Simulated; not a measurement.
# Fe2O3: what a guessed cell relaxes into, part 2 of 4

Where does this trial cell of Fe2O3 go when cell and atoms are let free?

DFT PBE+D3(BJ), scalar-relativistic, plane waves, PAW. The steps go on from the part before.

## Step 3: A loose first relaxation

Input file input.yaml:

```yaml
crystal:
  lattice:
    - [3.68091358, 0.0, 0.0]
    - [-1.84045679, 3.18776467, 0.0]
    - [0.0, 0.0, 8.91216071]
  atoms:
    - { symbol: Fe, position: [0.66666667, 0.33333333, 0.17012247], spin: 4.0 }
    - { symbol: Fe, position: [0.33333333, 0.66666667, 0.82987753], spin: -4.0 }
    - { symbol: O, position: [0.0, 0.0, 0.0] }
    - { symbol: O, position: [0.33333333, 0.66666667, 0.34024493] }
    - { symbol: O, position: [0.66666667, 0.33333333, 0.65975507] }
basis:
  ecutwfc: 420
kpoints:
  mp_grid: { grid: [6, 6, 2] }
hamiltonian:
  xc: pbe
  dispersion: d3bj
scf:
  occupations: { method: gaussian, width: 0.1 }
  lower_state_search: "off"
output:
  forces: true
  stress: true
  eigenvalues: true
  populations: true
magnetization:
  spin_polarized: true
relax:
  adjacent_minimum: "off"
  f_tol: 0.04
  max_steps: 70
  cell: { stress_tol: 0.4 }
```

Launch:

```
dft run input.yaml --threads 1 --pin off --max-ram 2560MiB --backend cpu --events-out ev --progress --plain --runs-dir out
```

Standard output:

```text
Warning: RAYON_NUM_THREADS=1 ignored (pool sized by the plan → 1); use --threads N
Engine: dft, x86_64-unknown-linux-gnu
Pseudopotentials: kind: paw
Pseudopotential: Fe, paw, valence charge 16, recommended cutoff 420 eV (normal), Fe.paw
Pseudopotential: O, paw, valence charge 6, recommended cutoff 420 eV (normal), O.paw
Functional definition: PBE
  parameter kappa = 0.804
  parameter beta = 0.06672455060314922
  exchange = pbe_x(kappa = kappa, mu = beta*pi^2/3)
  correlation = pbe_c(beta = beta)
Crystal: 5 atoms, lattice volume = 104.574 Å³
Basis set: ecut = 420 eV, 2021 PW (Γ), exchange–correlation on 50×50×120 points (8 copies of the dense FFT grid, shifted against one another)
Bands: 35, of which v1, the nominal top of the filled ones, is band 25 counted from 1 (24 counted from 0)
Symmetry: 6 space group operations
Space group: P3m1 (ITA 156), of the structure as read, at distance tolerance 4.7e-5 Å
Magnetic group: BNS 164.87 (UNI 1317), of the structure as read, at distance tolerance 4.7e-5 Å
k-points: 14 of 72 (time reversal used)
Non-local potential: Fe, projectors of the file, l = 0: 3, l = 1: 2, l = 2: 3, l = 3: 1
Non-local potential: O, projectors of the file, l = 0: 2, l = 1: 2, l = 2: 1
PAW form: soft (Blöchl's): semilocal exchange-correlation on the pseudo side does not see the compensation charge
PAW one-centre angular grid: Fe, 590 points (default); XC on 64 Gauss nodes
PAW one-centre angular grid: O, 110 points (default); XC on 64 Gauss nodes
Initial density: superposition of atomic densities (chi_scale 0.1, normalization cell, long waves 63 % of neutral atoms (reshape's long-wave potential 1.63 eV rms, cloud 1.98 Å wide))
Starting moments: Σ|m| = 8 μB on 2 of 5 sites
Starting magnetic order: antiferromagnet; an inversion exchanges its spin sublattices: spin-degenerate at every k-point
Initial wavefunctions: pseudopotential atomic-orbital guess
Functional: x = pbe(κ = 0.804, μ = 0.2195149727645171), c = pbe(β = 0.06672455060314922)
SCF iter   1: F=—  HF=-10678.657981 eV  |F-HF|=—  |Δ(HF+E_count)|=         —  Δρ=3.53e-1 (↑3.53e-1 ↓3.53e-1)  dr2=5.55e2  dr2_m=3.57e1  M=0.000 μB ∫|m|=0.832 μB  β_m=0.30  ethr=3.10e-3  ⟨swp⟩=5.7  Hψ=3714  notcnv=0  defer=2
preconditioner: auto → none  [metal: Δε(μ)=0.088 eV  Ē_g=9.087 eV  σ=0.100 eV  W_gap=0.45  n_scr=24 (ndim 8)  ℏωp=21.2 eV  f_vac=0.174  D(μ)=3.12/eV (n_scr^D=24)  sad-step TF]
SCF iter   2: F=—  HF=-10684.009843 eV  |F-HF|=—  |Δ(HF+E_count)|=    5.35e0  Δρ=2.00e-1 (↑2.00e-1 ↓2.00e-1)  dr2=1.60e2  dr2_m=3.22e-1  M=0.000 μB ∫|m|=9.264 μB  β_m=0.30  ethr=3.10e-3  ⟨swp⟩=4.8  Hψ=3079  notcnv=0  defer=50
preconditioner: auto → Resta (q_TF=auto, 2.413 Å⁻¹)  ε∞=5.0  [insulator: Δε(μ)=0.199 eV  Ē_g=10.583 eV  σ=0.100 eV  W_gap=0.56  n_scr=24 (ndim 8)  ℏωp=21.2 eV  f_vac=0.126  D(μ)=7.80/eV (n_scr^D=82)  ε∞_Penn≈5.0]
spin=Collinear: Resta preconditioning applied to the charge; magnetization (m = ρ↑ − ρ↓) channel mixes plain (no charge-response kernel on spin).
SCF iter   3: F=—  HF=-10661.680383 eV  |F-HF|=—  |Δ(HF+E_count)|=    2.23e1  Δρ=1.19e-1 (↑1.19e-1 ↓1.19e-1)  dr2=6.64e1  dr2_m=2.06e0  M=-0.000 μB ∫|m|=9.794 μB  β_m=0.30  ethr=3.10e-3  ⟨swp⟩=4.0  Hψ=2496  notcnv=0  defer=76
Mixer restart at iter 3: flushing history
spin-set hold released at iteration 3 (the charge has settled, or the pull on large starting moments outlasts its swing): the magnetisation degrees of freedom join the quasi-Newton model from the next iteration; the mixer history was flushed
SCF iter   4: F=—  HF=-10659.143998 eV  |F-HF|=—  |Δ(HF+E_count)|=    2.54e0  Δρ=2.84e-1 (↑2.84e-1 ↓2.84e-1)  dr2=3.54e2  dr2_m=2.77e1  M=0.000 μB ∫|m|=2.008 μB  β_m=0.18  ethr=3.10e-3  ⟨swp⟩=4.0  Hψ=2663  notcnv=0  defer=106  recentre
SCF iter   5: F=—  HF=-10656.749387 eV  |F-HF|=—  |Δ(HF+E_count)|=    2.39e0  Δρ=9.52e-2 (↑9.52e-2 ↓9.52e-2)  dr2=4.23e1  dr2_m=2.24e0  M=0.000 μB ∫|m|=9.738 μB  β_m=0.18  ethr=3.10e-3  ⟨swp⟩=3.2  Hψ=2283  notcnv=0  defer=76
SCF iter   6: F=—  HF=-10653.287782 eV  |F-HF|=—  |Δ(HF+E_count)|=    3.46e0  Δρ=5.97e-2 (↑5.97e-2 ↓5.97e-2)  dr2=1.43e1  dr2_m=1.51e0  M=-0.000 μB ∫|m|=9.608 μB  β_m=0.35  ethr=3.10e-3  ⟨swp⟩=2.1  Hψ=1772  notcnv=0  defer=102
SCF iter   7: F=—  HF=-10653.109059 eV  |F-HF|=—  |Δ(HF+E_count)|=   1.79e-1  Δρ=4.54e-2 (↑4.54e-2 ↓4.54e-2)  dr2=8.94e0  dr2_m=8.67e-1  M=-0.000 μB ∫|m|=9.607 μB  β_m=0.78  ethr=3.10e-3  ⟨swp⟩=2.0  Hψ=1382  notcnv=0  defer=102
SCF iter   8: F=—  HF=-10653.047270 eV  |F-HF|=—  |Δ(HF+E_count)|=   6.18e-2  Δρ=1.87e-2 (↑1.87e-2 ↓1.87e-2)  dr2=7.45e-1  dr2_m=1.63e-1  M=0.000 μB ∫|m|=9.665 μB  β_m=0.24  ethr=3.10e-3  ⟨swp⟩=2.1  Hψ=1160  notcnv=0  defer=102
SCF iter   9: F=—  HF=-10653.094760 eV  |F-HF|=—  |Δ(HF+E_count)|=   4.75e-2  Δρ=1.73e-2 (↑1.73e-2 ↓1.73e-2)  dr2=4.50e-1  dr2_m=2.21e-1  M=-0.000 μB ∫|m|=9.654 μB  β_m=0.72  ethr=1.49e-3  ⟨swp⟩=2.0  Hψ=1380  notcnv=0  defer=102
SCF iter  10: F=—  HF=-10653.666679 eV  |F-HF|=—  |Δ(HF+E_count)|=   5.72e-1  Δρ=6.17e-2 (↑6.17e-2 ↓6.16e-2)  dr2=1.48e1  dr2_m=1.66e0  M=0.000 μB ∫|m|=9.684 μB  β_m=0.92  ethr=9.00e-4  ⟨swp⟩=2.2  Hψ=1452  notcnv=0  defer=102  recentre
SCF iter  11: F=—  HF=-10653.152828 eV  |F-HF|=—  |Δ(HF+E_count)|=   5.14e-1  Δρ=2.92e-2 (↑2.92e-2 ↓2.82e-2)  dr2=2.17e0  dr2_m=4.89e-1  M=0.000 μB ∫|m|=9.638 μB  β_m=0.43  ethr=9.00e-4  ⟨swp⟩=2.6  Hψ=1424  notcnv=0  defer=70
SCF iter  12: F=—  HF=-10653.125287 eV  |F-HF|=—  |Δ(HF+E_count)|=   2.75e-2  Δρ=1.45e-2 (↑1.00e-2 ↓1.45e-2)  dr2=7.63e-1  dr2_m=4.10e-2  M=0.000 μB ∫|m|=9.714 μB  β_m=0.60  ethr=9.00e-4  ⟨swp⟩=3.0  Hψ=1621  notcnv=0  defer=70
SCF iter  13: F=—  HF=-10653.301584 eV  |F-HF|=—  |Δ(HF+E_count)|=   1.76e-1  Δρ=3.87e-2 (↑3.87e-2 ↓1.35e-2)  dr2=2.99e0  dr2_m=2.96e-1  M=-0.000 μB ∫|m|=9.762 μB  β_m=0.35  ethr=9.00e-4  ⟨swp⟩=2.2  Hψ=1545  notcnv=0  defer=102  recentre
SCF iter  14: F=—  HF=-10653.140876 eV  |F-HF|=—  |Δ(HF+E_count)|=   1.61e-1  Δρ=9.62e-3 (↑6.66e-3 ↓9.62e-3)  dr2=2.74e-1  dr2_m=2.50e-2  M=0.000 μB ∫|m|=9.774 μB  β_m=0.32  ethr=9.00e-4  ⟨swp⟩=2.2  Hψ=1352  notcnv=0  defer=102
SCF iter  15: F=—  HF=-10653.137511 eV  |F-HF|=—  |Δ(HF+E_count)|=   3.37e-3  Δρ=1.99e-3 (↑1.87e-3 ↓1.99e-3)  dr2=7.75e-3  dr2_m=1.93e-3  M=0.000 μB ∫|m|=9.792 μB  β_m=0.43  ethr=5.48e-4  ⟨swp⟩=1.0  Hψ=1204  notcnv=0  defer=102
SCF iter  16: F=—  HF=-10653.139056 eV  |F-HF|=—  |Δ(HF+E_count)|=   1.55e-3  Δρ=1.15e-3 (↑1.15e-3 ↓8.75e-4)  dr2=4.62e-3  dr2_m=3.82e-4  M=0.000 μB ∫|m|=9.797 μB  β_m=0.41  ethr=1.55e-5  ⟨swp⟩=2.2  Hψ=1256  notcnv=0  defer=102
SCF iter  17: F=—  HF=-10653.138993 eV  |F-HF|=—  |Δ(HF+E_count)|=   6.37e-5  Δρ=2.67e-4 (↑2.34e-4 ↓2.67e-4)  dr2=3.86e-4  dr2_m=1.36e-5  M=-0.000 μB ∫|m|=9.803 μB  β_m=0.39  ethr=9.24e-6  ⟨swp⟩=1.0  Hψ=878  notcnv=0  defer=102
SCF iter  18: F=—  HF=-10653.138978 eV  |F-HF|=—  |Δ(HF+E_count)|=   1.47e-5  Δρ=1.92e-4 (↑1.92e-4 ↓1.74e-4)  dr2=9.64e-5  dr2_m=1.82e-5  M=-0.000 μB ∫|m|=9.802 μB  β_m=0.44  ethr=7.72e-7  ⟨swp⟩=1.4  Hψ=961  notcnv=0  defer=102
SCF iter  19: F=—  HF=-10653.139092 eV  |F-HF|=—  |Δ(HF+E_count)|=   1.14e-4  Δρ=2.62e-4 (↑2.62e-4 ↓1.99e-4)  dr2=1.68e-4  dr2_m=2.32e-5  M=-0.000 μB ∫|m|=9.803 μB  β_m=0.44  ethr=1.93e-7  ⟨swp⟩=1.9  Hψ=916  notcnv=0  defer=102
SCF iter  20: F=—  HF=-10653.139090 eV  |F-HF|=—  |Δ(HF+E_count)|=   1.72e-6  Δρ=6.00e-5 (↑6.00e-5 ↓3.91e-5)  dr2=6.72e-6  dr2_m=1.20e-6  M=-0.000 μB ∫|m|=9.803 μB  β_m=0.45  ethr=1.93e-7  ⟨swp⟩=1.0  Hψ=878  notcnv=0  defer=102
SCF iter  21: F=—  HF=-10653.139092 eV  |F-HF|=—  |Δ(HF+E_count)|=   2.19e-6  Δρ=7.04e-5 (↑2.94e-5 ↓7.04e-5)  dr2=8.94e-6  dr2_m=1.16e-6  M=0.000 μB ∫|m|=9.803 μB  β_m=0.45  ethr=1.34e-8  ⟨swp⟩=2.4  Hψ=1380  notcnv=0  defer=102
SCF iter  22: F=—  HF=-10653.139093 eV  |F-HF|=—  |Δ(HF+E_count)|=   1.20e-7  Δρ=1.98e-5 (↑1.98e-5 ↓1.24e-5)  dr2=9.08e-7  dr2_m=1.26e-7  M=-0.000 μB ∫|m|=9.803 μB  β_m=0.45  ethr=1.34e-8  ⟨swp⟩=1.0  Hψ=878  notcnv=0  defer=102
SCF iter  23: F=—  HF=-10653.139093 eV  |F-HF|=—  |Δ(HF+E_count)|=   1.71e-7  Δρ=8.85e-6 (↑8.85e-6 ↓7.22e-6)  dr2=4.29e-7  dr2_m=2.47e-8  M=-0.000 μB ∫|m|=9.803 μB  β_m=0.49  ethr=1.82e-9  ⟨swp⟩=2.0  Hψ=985  notcnv=0  defer=102
SCF iter  24: F=—  HF=-10653.139093 eV  |F-HF|=—  |Δ(HF+E_count)|=   8.60e-8  Δρ=9.52e-6 (↑7.69e-6 ↓9.52e-6)  dr2=4.41e-7  dr2_m=2.31e-8  M=0.000 μB ∫|m|=9.803 μB  β_m=0.48  ethr=8.57e-10  ⟨swp⟩=1.8  Hψ=934  notcnv=0  defer=102
SCF iter  25: F=-10653.139093 eV  HF=-10653.139093 eV  |F-HF|=2.80e-9  |Δ(HF+E_count)|=   1.69e-8  Δρ=2.01e-6 (↑2.01e-6 ↓2.00e-6)  dr2=1.99e-8  dr2_m=5.18e-10  M=-0.000 μB ∫|m|=9.803 μB  ethr=2.00e-10  ⟨swp⟩=8.7  Hψ=3905  notcnv=0
WARN: dispersion: an atom stands within reach of a switch of its C6 between two reference coordination numbers of its element: through that C6 alone, e_disp changes by 0.025 eV or more while the distances to its neighbours run over a stretch of 0.05 Å that contains this geometry (sites counted from 0 in the run's list of atoms or, in a supercell that it derives, in that cell's: here a list of 5) — site 0 (Fe): coordination number 0.700 (about 0.55 to 0.85 with every neighbour 0.05 Å farther or nearer), switch near 0.824 between the references 0.000 (weight 0.84) and 1.648 (weight 0.16), e_disp changing by some 0.12 eV; site 1 (Fe): coordination number 0.700 (about 0.55 to 0.85 with every neighbour 0.05 Å farther or nearer), switch near 0.824 between the references 0.000 (weight 0.84) and 1.648 (weight 0.16), e_disp changing by some 0.12 eV; some 0.24 eV in sum. This is how the published method behaves, and the energy and the forces stay consistent. Where you compare this geometry's total energy with another's, compare their components.e_disp too, and, where the geometries are yours to choose, keep both on one side of the switch, which a site's coordination number tells: a relaxation that ends in reach of it can search the other side under relax.adjacent_minimum: search, except where no move that the cell, the constraints and the symmetry allow carries the atom there
SCF 1 converged in 25 iterations: F = -10653.139093 eV  dr2 = 1.99e-8
relax step   1: F+E_penalty+E_count = -10653.13909287 eV  Δ(F+E_penalty+E_count) = +0.000e0 eV  max|allowed force component| = 3.012e0 eV/Å  Δτ_max = 0.0000 Å  P = -19.927 GPa  Ω = 104.574 Å³  (25 SCF iters, dr2 threshold 1.00e-7 eV, accepted)
[... from here on, the SCF cycles and remarks between the steps are left out ...]
relax step   2: F+E_penalty+E_count = -10656.27211959 eV  Δ(F+E_penalty+E_count) = -3.133e0 eV  max|allowed force component| = 3.425e0 eV/Å  Δτ_max = 0.1950 Å  P = -27.185 GPa  Ω = 93.085 Å³  energy of the carried Pulay correction = +2.949e-2 eV  (12 SCF iters, dr2 threshold 5.00e-7 eV, accepted)
relax step   3: F+E_penalty+E_count = -10659.68439587 eV  Δ(F+E_penalty+E_count) = -3.412e0 eV  max|allowed force component| = 2.124e0 eV/Å  Δτ_max = 0.1978 Å  P = -24.934 GPa  Ω = 80.734 Å³  energy of the carried Pulay correction = +6.529e-2 eV  (10 SCF iters, dr2 threshold 5.00e-7 eV, accepted)
relax step   4: F+E_penalty+E_count = -10661.41645284 eV  Δ(F+E_penalty+E_count) = -1.732e0 eV  max|allowed force component| = 6.852e-1 eV/Å  Δτ_max = 0.1099 Å  P = -14.274 GPa  Ω = 70.266 Å³  energy of the carried Pulay correction = +9.960e-2 eV  (12 SCF iters, dr2 threshold 5.00e-7 eV, accepted)
relax step   5: F+E_penalty+E_count = -10661.61972844 eV  Δ(F+E_penalty+E_count) = -2.033e-1 eV  max|allowed force component| = 4.807e-1 eV/Å  Δτ_max = 0.1480 Å  P = +4.183 GPa  Ω = 60.205 Å³  energy of the carried Pulay correction = +1.366e-1 eV  (16 SCF iters, dr2 threshold 5.00e-7 eV, accepted)
relax step   6: F+E_penalty+E_count = -10661.65649979 eV  Δ(F+E_penalty+E_count) = -3.677e-2 eV  max|allowed force component| = 4.514e-1 eV/Å  Δτ_max = 0.0902 Å  P = +0.869 GPa  Ω = 61.105 Å³  energy of the carried Pulay correction = +1.332e-1 eV  (14 SCF iters, dr2 threshold 5.00e-7 eV, accepted)
relax step   7: F+E_penalty+E_count = -10661.68413508 eV  Δ(F+E_penalty+E_count) = -2.764e-2 eV  max|allowed force component| = 2.706e-2 eV/Å  Δτ_max = 0.0741 Å  P = -0.799 GPa  Ω = 59.921 Å³  energy of the carried Pulay correction = +1.378e-1 eV  (13 SCF iters, dr2 threshold 5.00e-7 eV, accepted)
relax step   8: F+E_penalty+E_count = -10661.71192185 eV  Δ(F+E_penalty+E_count) = -2.779e-2 eV  max|allowed force component| = 2.033e-1 eV/Å  Δτ_max = 0.1430 Å  P = +0.649 GPa  Ω = 56.368 Å³  energy of the carried Pulay correction = +1.520e-1 eV  (12 SCF iters, dr2 threshold 5.00e-7 eV, accepted)
relax step   9: F+E_penalty+E_count = -10661.72326981 eV  Δ(F+E_penalty+E_count) = -1.135e-2 eV  max|allowed force component| = 1.785e-1 eV/Å  Δτ_max = 0.0692 Å  P = +0.526 GPa  Ω = 55.031 Å³  energy of the carried Pulay correction = +1.575e-1 eV  (12 SCF iters, dr2 threshold 5.00e-7 eV, accepted)
relax step  10: F+E_penalty+E_count = -10661.72621599 eV  Δ(F+E_penalty+E_count) = -2.946e-3 eV  max|allowed force component| = 3.471e-2 eV/Å  Δτ_max = 0.0247 Å  P = -0.470 GPa  Ω = 55.212 Å³  energy of the carried Pulay correction = +1.567e-1 eV  (10 SCF iters, dr2 threshold 5.00e-7 eV, accepted)
relax step  11: F+E_penalty+E_count = -10661.72802791 eV  Δ(F+E_penalty+E_count) = -1.812e-3 eV  max|allowed force component| = 2.972e-3 eV/Å  Δτ_max = 0.0072 Å  P = -0.014 GPa  Ω = 54.862 Å³  energy of the carried Pulay correction = +1.582e-1 eV  (10 SCF iters, dr2 threshold 5.00e-7 eV, accepted)
relax step  12: F+E_penalty+E_count = -10661.69982019 eV  Δ(F+E_penalty+E_count) = +2.821e-2 eV  max|allowed force component| = 2.420e-3 eV/Å  Δτ_max = 0.0000 Å  P = -0.650 GPa  Ω = 54.862 Å³  stress off target by 6.67e-1 GPa  SCF on the basis re-selected at this cell (its energy is not comparable with the rows above)  (10 SCF iters)
relax step  13: F+E_penalty+E_count = -10661.70505857 eV  Δ(F+E_penalty+E_count) = -5.238e-3 eV  max|allowed force component| = 4.686e-2 eV/Å  Δτ_max = 0.0432 Å  P = -0.188 GPa  Ω = 54.009 Å³  energy of the carried Pulay correction = +3.747e-3 eV  (11 SCF iters, dr2 threshold 5.00e-7 eV, accepted)
relax step  14: F+E_penalty+E_count = -10661.70559979 eV  Δ(F+E_penalty+E_count) = -5.412e-4 eV  max|allowed force component| = 7.143e-3 eV/Å  Δτ_max = 0.0067 Å  P = +0.083 GPa  Ω = 53.959 Å³  energy of the carried Pulay correction = +3.958e-3 eV  (8 SCF iters, dr2 threshold 4.53e-7 eV, accepted)
relax step  15: F+E_penalty+E_count = -10661.70219714 eV  Δ(F+E_penalty+E_count) = +3.403e-3 eV  max|allowed force component| = 7.686e-3 eV/Å  Δτ_max = 0.0000 Å  P = -0.010 GPa  Ω = 53.959 Å³  stress off target by 8.93e-2 GPa  SCF on the basis re-selected at this cell (its energy is not comparable with the rows above)  (7 SCF iters)
basis re-selected at this cell: Δ(F+E_penalty+E_count) = +3.403e-3 eV, ΔP = -0.092 GPa vs the last step (what re-selecting the basis moved, of the pressure what is left beyond the Pulay correction that the steps carried, after the strain that the cell walked since its last selection, with what the two solves' SCF thresholds leave and, on support functions, any second-order correction that the steps lacked; it is no measure of the basis error at this ecutwfc). The dense FFT grid was sized anew with the basis: this SCF ran on 24×24×45 points, the steps before it on 24×24×48, so part of this shift can come from that change (see relax.cell in the input reference). This SCF's stress stands 8.93e-2 GPa from its target on what of the cell is left free (relax.cell.stress_tol is 4.00e-1 GPa) and its largest allowed force component is 7.69e-3 eV/Å (relax.f_tol is 4.00e-2 eV/Å): within both
SCF converged after 7 iterations
Magnetization: 0.0000 μB (25.0000 up, 25.0000 down)
Absolute magnetization: 8.8056 μB (∫|ρ↑−ρ↓|, with the PAW one-centre terms)
Spin contamination: 4.4479 ħ² per cell (⟨S²⟩ above its minimum at these occupations)
Per-site moments (μB) at R_I (Å): [(3.4934465912729995, 0.7905426762549336), (-3.49344588906445, 0.7905435038339579), (-7.445903997289725e-7, 0.9246253159917361), (0.4019595645456093, 0.7905426762549336), (-0.4019607879611, 0.7905435038339579)]
Free energy (F): -10661.702197 eV
Harris-Foulkes:  -10661.702197 eV  (|F-HF|=3.87e-10)
Internal energy: -10661.691539 eV  (E = F + TS)
E sigma→0 (E₀):  -10661.696868 eV
Entropy (-TS):   -0.010659 eV (-2.132 meV/atom)
Fermi energy:    10.384406 eV
--- Per-component energies (eV) ---
  E_band       = -708.027193
  E_kinetic    = 1196.803208
  E_local      = -6666.146083  (includes V_loc(G=0)·N_el)
  E_nonlocal   = 596.879267
  E_hartree    = 2721.987220
  E_xc         = -449.447624
  E_vxc        = -575.745606  (∫ρ·V_xc dr)
  E_paw        = -3208.172043  (= ΣΔE_a)
  E_vpaw       = -703.801196  (= ΣTr[D̂ρ^β])
  E_aug_tail   = 0.009876  (compensation charges beyond the density's cutoff)
  E_ewald      = -4852.828409
  E_disp       = -0.776951  (pairwise vdW)
  E_smearing   = -0.010659  (= −TS)
  E_closure    = -0.000000  (closes the sum)
  Σ components = -10661.702197   (vs F -10661.702197, Δ=0.00e0)
--- Forces (eV/Å), atoms counted from 1 ---
  atom   1  Fe     0.00000000     0.00000000    -0.00206769
  atom   2  Fe    -0.00000000     0.00000000     0.00202492
  atom   3  O     -0.00000000     0.00000000     0.00002695
  atom   4  O      0.00000000     0.00000000     0.00768518
  atom   5  O     -0.00000000    -0.00000000    -0.00767384
  max |Σ_I F_I| component: 4.48e-6 eV/Å
--- Stress (GPa, compression-positive) ---
        0.030233      -0.000000      -0.000000
       -0.000000       0.030233      -0.000000
       -0.000000       0.000000      -0.089350
  P = ⅓ Tr σ = -0.0096 GPa (-0.096 kbar)
--- Band table (eV; the first three rows and the last of 28) ---
  k-point 0 ↑: bands = ["-80.2818", "-75.7947", "-46.2969", "-46.2555", "-46.2555", "-41.9241", "-41.8685", "-41.8685", "-9.2614", "-8.2186", "-7.5303", "3.9238", "3.9238", "4.1157", "5.2080", "5.7346", "5.7346", "6.4088", "6.4088", "7.4838", "7.9911", "7.9911", "8.9186", "10.4031", "10.4031", "10.6048", "10.6048", "11.3861", "13.2973", "13.2973", "14.0774", "17.3886", "17.9154", "23.7240", "24.0437"]
[... 3 lines left out ...]
--- Relaxed structure (13 steps of the walk, 13 accepted, 2 SCFs on fresh bases) ---
  F+E_penalty+E_count = -10661.70219714 eV   max|allowed force component| = 7.686e-3 eV/Å   (the final SCF, on the basis selected at the relaxed cell)
  cell:  # Å, volume = 53.9591 Å³
    - [3.0617281006877897, -4.582893173472516e-17, -4.41383299109321e-33]
    - [-1.5308640503438948, 2.6515343146763057, -1.0303055680866907e-32]
    - [-1.0686691796799538e-32, -3.4974627698616667e-32, 6.646614951493515]
  atoms:
    - { symbol: Fe, position: [0.6666666666666665, 0.3333333333333333, 0.2073671654207614] }
    - { symbol: Fe, position: [0.3333333333333333, 0.6666666666666666, 0.7926333718431421] }
    - { symbol: O, position: [-5.205567527009414e-32, -5.498790909947716e-32, -2.9317473032499445e-7] }
    - { symbol: O, position: [0.3333333333333333, 0.6666666666666666, 0.31875486265083275] }
    - { symbol: O, position: [0.6666666666666665, 0.3333333333333333, 0.6812448932599942] }
--- Löwdin populations: 5 sites ---
  site symbol       q [e]    m [muB]
     0     Fe     14.5890     3.7292
     1     Fe     14.5890    -3.7292
     2      O      6.9264    -0.0000
     3      O      6.8158     0.5945
     4      O      6.8158    -0.5945
  spilling = 0.005282 (of n_electrons = 50.000000)
```

Wall time 4.9 min (1 thread of Intel Xeon at 2.50GHz (Skylake/Cascade Lake), shared host); peak memory 0.42 GiB.

The steps of the relaxation:

```csv
step,E - E(step 1) (eV/cell),largest force component (eV/Å),pressure (GPa),volume (Å³)
1,0.0000,3.0116,-19.93,104.57
2,-3.1330,3.4250,-27.18,93.08
3,-6.5453,2.1243,-24.93,80.73
4,-8.2774,0.6852,-14.27,70.27
5,-8.4806,0.4807,4.18,60.20
6,-8.5174,0.4514,0.87,61.10
7,-8.5450,0.0271,-0.80,59.92
8,-8.5728,0.2033,0.65,56.37
9,-8.5842,0.1785,0.53,55.03
10,-8.5871,0.0347,-0.47,55.21
11,-8.5889,0.0030,-0.01,54.86
12,-8.5607,0.0024,-0.65,54.86
13,-8.5660,0.0469,-0.19,54.01
14,-8.5665,0.0071,0.08,53.96
15,-8.5631,0.0077,-0.01,53.96
```

Step 1 is the start. Steps 12, 15 each repeat the geometry before them on a plane-wave basis chosen anew, so the energy can jump there without any move.

|  | before | after | change |
| --- | --- | --- | --- |
| a (Å) | 3.681 | 3.062 | -16.8 % |
| b (Å) | 3.681 | 3.062 | -16.8 % |
| c (Å) | 8.912 | 6.647 | -25.4 % |
| volume (Å³/atom) | 20.91 | 10.79 | -48.4 % |
| shortest distance (Å) | 2.611 | 1.916 | -26.6 % |
| space group (0.01 Å) | P-3m1 | P-3m1 | same |

By site:

```csv
atom,moment in the atom's sphere (μB),Löwdin electrons
Fe1,3.49,14.59
Fe2,-3.49,14.59
O3,0.00,6.93
O4,0.40,6.82
O5,-0.40,6.82
```

The Löwdin counts miss 0.26 of the 50 electrons, which the atomic orbitals do not span, so they are no charges.

(Part 2 of 4 ends here.)
